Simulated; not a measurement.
# PH2Br: what a guessed cell relaxes into, part 3 of 3

The task: take a trial cell of PH2Br to zero force and stress.

DFT PBE+D3(BJ), scalar-relativistic, plane waves, PAW.

**5. Second relaxation, mesh chosen anew**

File input.yaml:

```yaml
crystal:
  lattice:
    - [3.9190733312, 0.0, 0.0]
    - [0.0, 3.9190733312, 0.0]
    - [0.0, 0.0, 3.0537777499]
  atoms:
    - { symbol: H, position: [0.5, 0.0, 0.0] }
    - { symbol: H, position: [0.0, 0.5, 0.0] }
    - { symbol: P, position: [0.5, 0.5, 0.5] }
    - { symbol: Br, position: [0.0, 0.0, 0.0] }
basis:
  ecutwfc: 420
kpoints:
  mp_grid: { grid: [12, 12, 16] }
hamiltonian:
  xc: pbe
  dispersion: d3bj
scf:
  occupations: { method: gaussian, width: 0.1 }
output:
  forces: true
  stress: true
  eigenvalues: true
  write_density: true
  write_potential: true
  elf: true
  volumetric_format: npy
relax:
  adjacent_minimum: "off"
  f_tol: 0.01
  max_steps: 80
  cell: { stress_tol: 0.05 }
```

Started as:

```bash
> dft run input.yaml --threads 1 --pin off --max-ram 2560MiB --backend cpu --events-out ev --progress --plain --runs-dir out
```

Output:

```text
Warning: RAYON_NUM_THREADS=1 ignored (pool sized by the plan → 1); use --threads N
Engine: dft, aarch64-unknown-linux-gnu
Pseudopotentials: kind: paw
Pseudopotential: H, paw, valence charge 1, recommended cutoff 420 eV (normal), H.paw
Pseudopotential: P, paw, valence charge 5, recommended cutoff 420 eV (normal), P.paw
Pseudopotential: Br, paw, valence charge 7, recommended cutoff 420 eV (normal), Br.paw
Functional definition: PBE
  parameter kappa = 0.804
  parameter beta = 0.06672455060314922
  exchange = pbe_x(kappa = kappa, mu = beta*pi^2/3)
  correlation = pbe_c(beta = beta)
Crystal: 4 atoms, lattice volume = 46.903 Å³
Basis set: ecut = 420 eV, 923 PW (Γ), exchange–correlation on 54×54×48 points (8 copies of the dense FFT grid, shifted against one another)
Bands: 11, of which v1, the nominal top of the filled ones, is band 7 counted from 1 (6 counted from 0)
Symmetry: 16 space group operations
Space group: P4/mmm (ITA 123), of the structure as read, at distance tolerance 3.6e-5 Å
k-points: 252 of 2304
Non-local potential: H, projectors of the file, l = 0: 2, l = 1: 1
Non-local potential: P, projectors of the file, l = 0: 2, l = 1: 2, l = 2: 2
Non-local potential: Br, projectors of the file, l = 0: 2, l = 1: 2, l = 2: 2
PAW form: soft (Blöchl's): semilocal exchange-correlation on the pseudo side does not see the compensation charge
PAW one-centre angular grid: H, 110 points (default); XC on 64 Gauss nodes
PAW one-centre angular grid: P, 110 points (default); XC on 64 Gauss nodes
PAW one-centre angular grid: Br, 110 points (default); XC on 64 Gauss nodes
Initial density: superposition of atomic densities (neutral atoms: chi_scale 0, normalization atom), corrected by the library's trained network
Initial wavefunctions: pseudopotential atomic-orbital guess
Functional: x = pbe(κ = 0.804, μ = 0.2195149727645171), c = pbe(β = 0.06672455060314922)
SCF iter   1: F=—  HF=-3566.433778 eV  |F-HF|=—  |Δ(HF+E_count)|=         —  Δρ=5.45e-3  dr2=2.79e-2  ethr=1.77e-3  ⟨swp⟩=6.9  Hψ=20444  notcnv=0
preconditioner: auto → none  [metal: Δε(μ)=0.004 eV  Ē_g=10.003 eV  σ=0.100 eV  W_gap=0.02  n_scr=6 (ndim 8)  ℏωp=20.3 eV  f_vac=0.000  D(μ)=2.21/eV (n_scr^D=18)  sad-step TF]
SCF iter   2: F=—  HF=-3566.431973 eV  |F-HF|=—  |Δ(HF+E_count)|=   1.80e-3  Δρ=3.95e-3  dr2=1.67e-2  ethr=1.99e-4  ⟨swp⟩=1.6  Hψ=5117  notcnv=0  defer=1
SCF iter   3: F=—  HF=-3566.428652 eV  |F-HF|=—  |Δ(HF+E_count)|=   3.32e-3  Δρ=6.21e-4  dr2=3.44e-4  ethr=1.19e-4  ⟨swp⟩=2.0  Hψ=3518  notcnv=0  defer=1
SCF iter   4: F=—  HF=-3566.428677 eV  |F-HF|=—  |Δ(HF+E_count)|=   2.48e-5  Δρ=1.71e-4  dr2=1.15e-5  ethr=2.46e-6  ⟨swp⟩=2.4  Hψ=4695  notcnv=0  defer=1
SCF iter   5: F=—  HF=-3566.428667 eV  |F-HF|=—  |Δ(HF+E_count)|=   1.05e-5  Δρ=3.16e-5  dr2=3.97e-7  ethr=8.21e-8  ⟨swp⟩=2.6  Hψ=4735  notcnv=0  defer=1
SCF iter   6: F=-3566.428667 eV  HF=-3566.428667 eV  |F-HF|=2.13e-8  |Δ(HF+E_count)|=   1.49e-7  Δρ=8.95e-6  dr2=4.41e-8  ethr=7.14e-10  ⟨swp⟩=13.5  Hψ=25434  notcnv=0
SCF 1 converged in 6 iterations: F = -3566.428667 eV  dr2 = 4.41e-8
relax step   1: F+E_penalty+E_count = -3566.42866688 eV  Δ(F+E_penalty+E_count) = +0.000e0 eV  max|allowed force component| = 2.150e-29 eV/Å  Δτ_max = 0.0000 Å  P = -0.025 GPa  Ω = 46.903 Å³  (6 SCF iters, dr2 threshold 1.00e-7 eV, accepted)
Crystal: 4 atoms, lattice volume = 46.894 Å³
Initial density: handed on by an earlier stage of this run
Initial wavefunctions: those handed on with the density
iter 1 solved again at ethr=9.52e-8 eV; its pass at ethr=3.10e-3 eV (dr2=1.33e-5 eV) is discarded
SCF iter   1: F=—  HF=-3566.428705 eV  |F-HF|=—  |Δ(HF+E_count)|=         —  Δρ=1.18e-4  dr2=1.32e-5  ethr=9.52e-8  ⟨swp⟩=3.2  Hψ=22814  notcnv=0
preconditioner: auto → none  [metal: Δε(μ)=0.001 eV  Ē_g=9.982 eV  σ=0.100 eV  W_gap=0.01  n_scr=6 (ndim 8)  ℏωp=20.3 eV  f_vac=0.000  D(μ)=2.46/eV (n_scr^D=26)]
SCF iter   2: F=—  HF=-3566.428692 eV  |F-HF|=—  |Δ(HF+E_count)|=   1.34e-5  Δρ=4.58e-5  dr2=1.89e-6  ethr=9.43e-8  ⟨swp⟩=1.4  Hψ=3164  notcnv=0
SCF iter   3: F=—  HF=-3566.428691 eV  |F-HF|=—  |Δ(HF+E_count)|=   8.23e-7  Δρ=7.78e-6  dr2=2.05e-8  ethr=1.35e-8  ⟨swp⟩=2.4  Hψ=4131  notcnv=0
iter 4 did not close the SCF: its close was put off for the readings that it lacked (scf_convergence_deferred on its scf_iter line)
SCF iter   4: F=-3566.428691 eV  HF=-3566.428691 eV  |F-HF|=1.19e-10  |Δ(HF+E_count)|=   3.17e-9  Δρ=1.82e-6  dr2=1.08e-9  ethr=1.47e-10  ⟨swp⟩=2.5  Hψ=4365  notcnv=0
iter 5 did not close the SCF: its close was put off for the readings that it lacked (scf_convergence_deferred on its scf_iter line)
SCF iter   5: F=-3566.428691 eV  HF=-3566.428691 eV  |F-HF|=2.73e-12  |Δ(HF+E_count)|=  4.39e-10  Δρ=1.94e-7  dr2=1.54e-11  ethr=7.68e-12  ⟨swp⟩=2.3  Hψ=4606  notcnv=0
SCF iter   6: F=-3566.428691 eV  HF=-3566.428691 eV  |F-HF|=4.55e-13  |Δ(HF+E_count)|=  3.64e-12  Δρ=3.63e-8  dr2=3.38e-13  ethr=1.00e-12  ⟨swp⟩=6.1  Hψ=16314  notcnv=0
SCF 2 converged in 6 iterations: F = -3566.428691 eV  dr2 = 3.38e-13
relax step   2: F+E_penalty+E_count = -3566.42869087 eV  Δ(F+E_penalty+E_count) = -2.399e-5 eV  max|allowed force component| = 4.536e-30 eV/Å  Δτ_max = 0.0000 Å  P = -0.007 GPa  Ω = 46.894 Å³  energy of the carried Pulay correction = +6.322e-6 eV  (6 SCF iters, accepted)
Initial wavefunctions: pseudopotential atomic-orbital guess (no wavefunctions were taken with the density)
iter 1 solved again at ethr=7.26e-7 eV; its pass at ethr=3.10e-3 eV (dr2=1.02e-4 eV) is discarded
SCF iter   1: F=—  HF=-3566.428698 eV  |F-HF|=—  |Δ(HF+E_count)|=         —  Δρ=3.60e-6  dr2=2.05e-9  ethr=7.26e-7  ⟨swp⟩=3.9  Hψ=29423  notcnv=0
eigensolver tolerance schedule: the retry pair's looser diagonalisation over-reported the residual by 49550.96 of it (diagonalisation noise at an unbounded share of the residual, at the tolerance the schedule requests for it); recorded, not acted on — ethr = c·dr2/N_el stays at c = 1.0e-1
preconditioner: auto → none  [metal: Δε(μ)=0.002 eV  Ē_g=9.983 eV  σ=0.100 eV  W_gap=0.01  n_scr=6 (ndim 8)  ℏωp=20.3 eV  f_vac=0.000  D(μ)=2.45/eV (n_scr^D=26)]
SCF iter   2: F=—  HF=-3566.428687 eV  |F-HF|=—  |Δ(HF+E_count)|=   1.06e-5  Δρ=1.90e-6  dr2=9.57e-10  ethr=1.46e-11  ⟨swp⟩=4.7  Hψ=8296  notcnv=0
SCF iter   3: F=—  HF=-3566.428687 eV  |F-HF|=—  |Δ(HF+E_count)|=  2.09e-11  Δρ=1.27e-6  dr2=3.10e-10  ethr=6.84e-12  ⟨swp⟩=1.1  Hψ=2794  notcnv=0
iter 4 did not close the SCF: its close was put off for the readings that it lacked (scf_convergence_deferred on its scf_iter line)
SCF iter   4: F=-3566.428687 eV  HF=-3566.428687 eV  |F-HF|=1.09e-11  |Δ(HF+E_count)|=  3.51e-10  Δρ=2.03e-7  dr2=7.34e-12  ethr=2.22e-12  ⟨swp⟩=2.0  Hψ=4528  notcnv=0
iter 5 did not close the SCF: its close was put off for the readings that it lacked (scf_convergence_deferred on its scf_iter line)
SCF iter   5: F=-3566.428687 eV  HF=-3566.428687 eV  |F-HF|=1.82e-12  |Δ(HF+E_count)|=  1.41e-11  Δρ=1.29e-7  dr2=4.56e-12  ethr=1.00e-12  ⟨swp⟩=1.2  Hψ=2828  notcnv=0
iter 6 did not close the SCF: its close was put off for the readings that it lacked (scf_convergence_deferred on its scf_iter line)
SCF iter   6: F=-3566.428687 eV  HF=-3566.428687 eV  |F-HF|=0.00e0  |Δ(HF+E_count)|=  9.09e-13  Δρ=7.03e-8  dr2=1.24e-12  ethr=1.00e-12  ⟨swp⟩=1.2  Hψ=2835  notcnv=0
iter 7 did not close the SCF: its close was put off for the readings that it lacked (scf_convergence_deferred on its scf_iter line)
SCF iter   7: F=-3566.428687 eV  HF=-3566.428687 eV  |F-HF|=1.36e-12  |Δ(HF+E_count)|=    0.00e0  Δρ=2.65e-8  dr2=1.80e-13  ethr=1.00e-12  ⟨swp⟩=1.2  Hψ=2825  notcnv=0
SCF iter   8: F=-3566.428687 eV  HF=-3566.428687 eV  |F-HF|=4.55e-13  |Δ(HF+E_count)|=    0.00e0  Δρ=1.44e-8  dr2=4.95e-14  ethr=1.00e-12  ⟨swp⟩=5.6  Hψ=14617  notcnv=0
SCF 3 converged in 8 iterations: F = -3566.428687 eV  dr2 = 4.95e-14
relax step   3: F+E_penalty+E_count = -3566.42868687 eV  Δ(F+E_penalty+E_count) = +3.995e-6 eV  max|allowed force component| = 8.086e-30 eV/Å  Δτ_max = 0.0000 Å  P = -0.007 GPa  Ω = 46.894 Å³  stress off target by 2.57e-2 GPa  SCF on the basis re-selected at this cell (its energy is not comparable with the rows above)  (8 SCF iters)
basis re-selected at this cell: Δ(F+E_penalty+E_count) = +3.995e-6 eV, ΔP = -0.000 GPa vs the last step (what re-selecting the basis moved, of the pressure what is left beyond the Pulay correction that the steps carried, after the strain that the cell walked since its last selection, with what the two solves' SCF thresholds leave and, on support functions, any second-order correction that the steps lacked; it is no measure of the basis error at this ecutwfc). This SCF's stress stands 2.57e-2 GPa from its target on what of the cell is left free (relax.cell.stress_tol is 5.00e-2 GPa) and its largest allowed force component is 8.09e-30 eV/Å (relax.f_tol is 1.00e-2 eV/Å): within both
SCF converged after 8 iterations
Free energy (F): -3566.428687 eV
Harris-Foulkes:  -3566.428687 eV  (|F-HF|=4.55e-13)
Internal energy: -3566.416425 eV  (E = F + TS)
E sigma→0 (E₀):  -3566.422556 eV
Entropy (-TS):   -0.012262 eV (-3.065 meV/atom)
Fermi energy:    7.112159 eV
--- Per-component energies (eV) ---
  E_band       = 8.360105
  E_kinetic    = 223.221172
  E_local      = -197.274572  (includes V_loc(G=0)·N_el)
  E_nonlocal   = 107.021942
  E_hartree    = 39.126874
  E_xc         = -339.478391
  E_vxc        = -182.311046  (∫ρ·V_xc dr)
  E_paw        = -2817.244223  (= ΣΔE_a)
  E_vpaw       = -20.549376  (= ΣTr[D̂ρ^β])
  E_aug_tail   = -0.001764  (compensation charges beyond the density's cutoff)
  E_ewald      = -580.924886
  E_disp       = -0.862578  (pairwise vdW)
  E_smearing   = -0.012262  (= −TS)
  E_closure    = 0.000000  (closes the sum)
  Σ components = -3566.428687   (vs F -3566.428687, Δ=0.00e0)
--- Forces (eV/Å), atoms counted from 1 ---
  atom   1  H      0.00000000     0.00000000     0.00000000
  atom   2  H      0.00000000    -0.00000000     0.00000000
  atom   3  P      0.00000000     0.00000000     0.00000000
  atom   4  Br    -0.00000000    -0.00000000     0.00000000
  max |Σ_I F_I| component: 5.52e-30 eV/Å
--- Stress (GPa, compression-positive) ---
        0.002954       0.000000       0.000000
        0.000000       0.002954       0.000000
        0.000000       0.000000      -0.025719
  P = ⅓ Tr σ = -0.0066 GPa (-0.066 kbar)
--- Band table (eV; the first three rows and the last of 252) ---
  k-point 0: bands = ["-10.4359", "-2.9595", "1.8769", "1.8769", "3.5648", "5.4977", "7.5428", "8.0317", "8.0317", "10.1705", "12.9362"]
  k-point 1: bands = ["-10.4011", "-2.9302", "1.9177", "1.9177", "3.6013", "5.1207", "7.5568", "8.0244", "8.0244", "10.0435", "13.3126"]
  k-point 2: bands = ["-10.2995", "-2.8482", "2.0379", "2.0379", "3.7074", "4.2963", "7.3441", "7.9962", "7.9962", "9.8379", "14.3043"]
  k-point 251: bands = ["-8.5575", "-1.1916", "-0.2398", "-0.2398", "1.4056", "3.3405", "5.0182", "5.0182", "12.0839", "12.0839", "18.0470"]
--- Relaxed structure (2 steps of the walk, 2 accepted, 1 SCFs on fresh bases) ---
  F+E_penalty+E_count = -3566.42868687 eV   max|allowed force component| = 8.086e-30 eV/Å   (the final SCF, on the basis selected at the relaxed cell)
  cell:  # Å, volume = 46.8944 Å³
    - [3.9167185318964433, -1.3080845738545598e-35, 0.0]
    - [-1.3080845738545598e-35, 3.9167185318964433, 0.0]
    - [0.0, 0.0, 3.0568635439594396]
  atoms:
    - { symbol: H, position: [0.49999999999999994, 2.4955167133468286e-36, 0.0] }
    - { symbol: H, position: [3.1097977504783553e-35, 0.49999999999999994, 0.0] }
    - { symbol: P, position: [0.49999999999999994, 0.49999999999999994, 0.4999999999999999] }
    - { symbol: Br, position: [-3.6472936579684414e-35, -4.4151449543828504e-36, 0.0] }
```

Run time: 30 s. Hardware: 1 thread of Arm Neoverse V2, shared host; peak memory 0.42 GiB.

Relaxation path:

| step | E - E(step 1) (eV/cell) | largest force component (eV/Å) | pressure (GPa) | volume (Å³) |
| --- | --- | --- | --- | --- |
| 1 | 0.0000 | 0.0000 | -0.02 | 46.90 |
| 2 | 0.0000 | 0.0000 | -0.01 | 46.89 |
| 3 | 0.0000 | 0.0000 | -0.01 | 46.89 |

Step 1 is the start. Step 3 repeats the geometry before it on a plane-wave basis chosen anew for that cell, so its energy need not be comparable with the rows above.

|  | before | after | change |
| --- | --- | --- | --- |
| a (Å) | 3.919 | 3.917 | -0.1 % |
| b (Å) | 3.919 | 3.917 | -0.1 % |
| c (Å) | 3.054 | 3.057 | +0.1 % |
| volume (Å³/atom) | 11.73 | 11.72 | 0.0 % |
| shortest distance (Å) | 1.960 | 1.958 | -0.1 % |
| space group (0.01 Å) | P4/mmm | P4/mmm | same |

The run keeps the 16 symmetry operations of the start, so it could not have lowered the symmetry.

Density in a lattice plane of the grid's cell (edges 3.92 and 3.92 Å, at 0.000 of the third edge), which holds H and Br.

Values in e/Å³, 12 rows by 12 columns:
```
0.57 0.89 1.00 0.55 0.35 0.45 0.66 0.45 0.35 0.55 1.00 0.89
1.08 1.00 0.69 0.33 0.21 0.21 0.24 0.21 0.21 0.33 0.69 1.00
0.68 0.55 0.33 0.18 0.13 0.13 0.14 0.13 0.13 0.18 0.33 0.55
0.45 0.35 0.21 0.13 0.11 0.13 0.14 0.13 0.11 0.13 0.21 0.35
0.73 0.45 0.21 0.13 0.13 0.15 0.16 0.15 0.13 0.13 0.21 0.45
1.40 0.66 0.24 0.14 0.14 0.16 0.18 0.16 0.14 0.14 0.24 0.66
0.73 0.45 0.21 0.13 0.13 0.15 0.16 0.15 0.13 0.13 0.21 0.45
0.45 0.35 0.21 0.13 0.11 0.13 0.14 0.13 0.11 0.13 0.21 0.35
0.68 0.55 0.33 0.18 0.13 0.13 0.14 0.13 0.13 0.18 0.33 0.55
1.08 1.00 0.69 0.33 0.21 0.21 0.24 0.21 0.21 0.33 0.69 1.00
0.57 0.89 1.00 0.55 0.35 0.45 0.66 0.45 0.35 0.55 1.00 0.89
0.10 0.57 1.08 0.68 0.45 0.73 1.40 0.73 0.45 0.68 1.08 0.57
```
Columns run along the first of these edges and rows up along the second, over one cell in 12 and 12 even steps from the bottom left corner. Atoms in the plane (fractional): H at (0.50, 0.00), H at (0.00, 0.50), Br at (1.00, 1.00).

ELF in the same plane.

Ten even steps from ' ' (0.00) to '@' (1.00):
```
    ..==##%%##**++##%%@@@@@@%%##++**##%%##==..  
  ..--**####**++==++##@@@@@@##++==++**####**--..
++**######**++------==******==------++**######**
%%%%%%##**++--::..::::::--::::::..::--++**##%%%%
######**==--..........................--==**####
**++++==--....    ..............    ....--==++++
**++++==::....  ......::::::......  ....::==++++
%%%%##++--::........::::::::::........::--++##%%
@@@@@@##==::......::::------::::......::==##@@@@
@@@@@@%%++::......::::------::::......::++%%@@@@
@@@@@@##==::......::::------::::......::==##@@@@
%%%%##++--::........::::::::::........::--++##%%
**++++==::....  ......::::::......  ....::==++++
**++++==--....    ..............    ....--==++++
######**==--..........................--==**####
%%%%%%##**++--::..::::::--::::::..::--++**##%%%%
++**######**++------==******==------++**######**
  ..--**####**++==++##@@@@@@##++==++**####**--..
    ..==##%%##**++##%%@@@@@@%%##++**##%%##==..  
      --**%%##****##@@@@@@@@@@##****##%%**--    
```
Columns run along the first of these edges and rows up along the second, over one cell in 24 and 20 even steps from the bottom left corner. Atoms in the plane (fractional): H at (0.50, 0.00), H at (0.00, 0.50), Br at (1.00, 1.00).

Both are smooth fields of the valence electrons: close to the nuclei they are not physical.

Maxima of ELF outside the ion cores: 1.00 at H; 0.92 beside Br, off the lines to its neighbours, 0.8 Å from Br; 0.86 in the shell around P, 0.8 Å from P.

**6. Variant: mp_grid.grid [6, 6, 8]**

File input.yaml:

```yaml
crystal:
  lattice:
    - [3.9167185319, 0.0, 0.0]
    - [0.0, 3.9167185319, 0.0]
    - [0.0, 0.0, 3.056863544]
  atoms:
    - { symbol: H, position: [0.5, 0.0, 0.0] }
    - { symbol: H, position: [0.0, 0.5, 0.0] }
    - { symbol: P, position: [0.5, 0.5, 0.5] }
    - { symbol: Br, position: [0.0, 0.0, 0.0] }
basis:
  ecutwfc: 420
kpoints:
  mp_grid: { grid: [6, 6, 8] }
hamiltonian:
  xc: pbe
  dispersion: d3bj
scf:
  occupations: { method: gaussian, width: 0.1 }
output:
  forces: true
  eigenvalues: true
  stress: true
```

Started as:

```bash
> dft run input.yaml --threads 1 --pin off --max-ram 2560MiB --backend cpu --events-out ev --progress --plain --runs-dir out
```

Output, shortened:

```text
Warning: RAYON_NUM_THREADS=1 ignored (pool sized by the plan → 1); use --threads N
[...]
[... 5 set-up lines as earlier in the session ...]
[...]
Crystal: 4 atoms, lattice volume = 46.894 Å³
[...]
  atom   3  P      0.00000000     0.00000000     0.00000000
  atom   4  Br    -0.00000000     0.00000000     0.00000000
[...]
--- Stress (GPa, compression-positive) ---
       -0.288119       0.000000       0.000000
        0.000000      -0.288119       0.000000
        0.000000       0.000000      -0.809596
  P = ⅓ Tr σ = -0.4619 GPa (-4.619 kbar)
--- Band table (eV; the first three rows and the last of 50) ---
  k-point 0: bands = ["-10.4270", "-2.9819", "1.8826", "1.8826", "3.5862", "5.5003", "7.5581", "8.0143", "8.0143", "10.1457", "12.9290"]
[...]
```

Wall time 1.7 s (1 thread of Arm Neoverse V2, shared host); peak memory 0.29 GiB.

| run | ending | energy change | pressure (GPa) | gap (eV) | force (eV/Å) | cycles | time |
| --- | --- | --- | --- | --- | --- | --- | --- |
| step 5 | converged | 0 | 0.0 | 0.00 | 0.00 | - | 30 s |
| variant | converged | -5.4 meV/atom | -0.5 | 0.00 | 0.00 | 6 | 1.7 s |

Changing the k-point mesh moves the energy by -5.4 meV/atom, and the pressure goes from 0.0 to -0.5 GPa. Sampling errors of the energy have no fixed sign. These settings are too coarse to quote as the system's properties.

**7. Results**

What follows sums up all 3 parts. Changes of volume or cell count from the first structure of part 1.

```
                                                                       quantity                                                                      value
                                         symmetry at the end (tolerance 0.05 Å)                                               space group P4/mmm (No. 123)
                                                              conventional cell  a = 3.917 Å, b = 3.917 Å, c = 3.057 Å, α = 90.00°, β = 90.00°, γ = 90.00°
                                                                         volume                                                              11.72 Å³/atom
energy over the elements (uncorrected; H, N, O, F and Cl as molecules), black P                                                              +1.19 eV/atom
                                                                gap on the mesh                                                               none (metal)
```

**Reading.** The space group P4/mmm (No. 123) is kept, and the volume per atom shrinks by 27.4 % from the first guess. The formation energy is positive, so the separate elements lie lower. No finished test with a distortion of lower symmetry is shown, so the end may be a saddle point. Near these geometries the D3 coefficients change with coordination, as the log warns; steps in energy, slope or pressure can stem from that. The final runs have no spin polarisation, so no magnetic state was tried and one may lie lower.
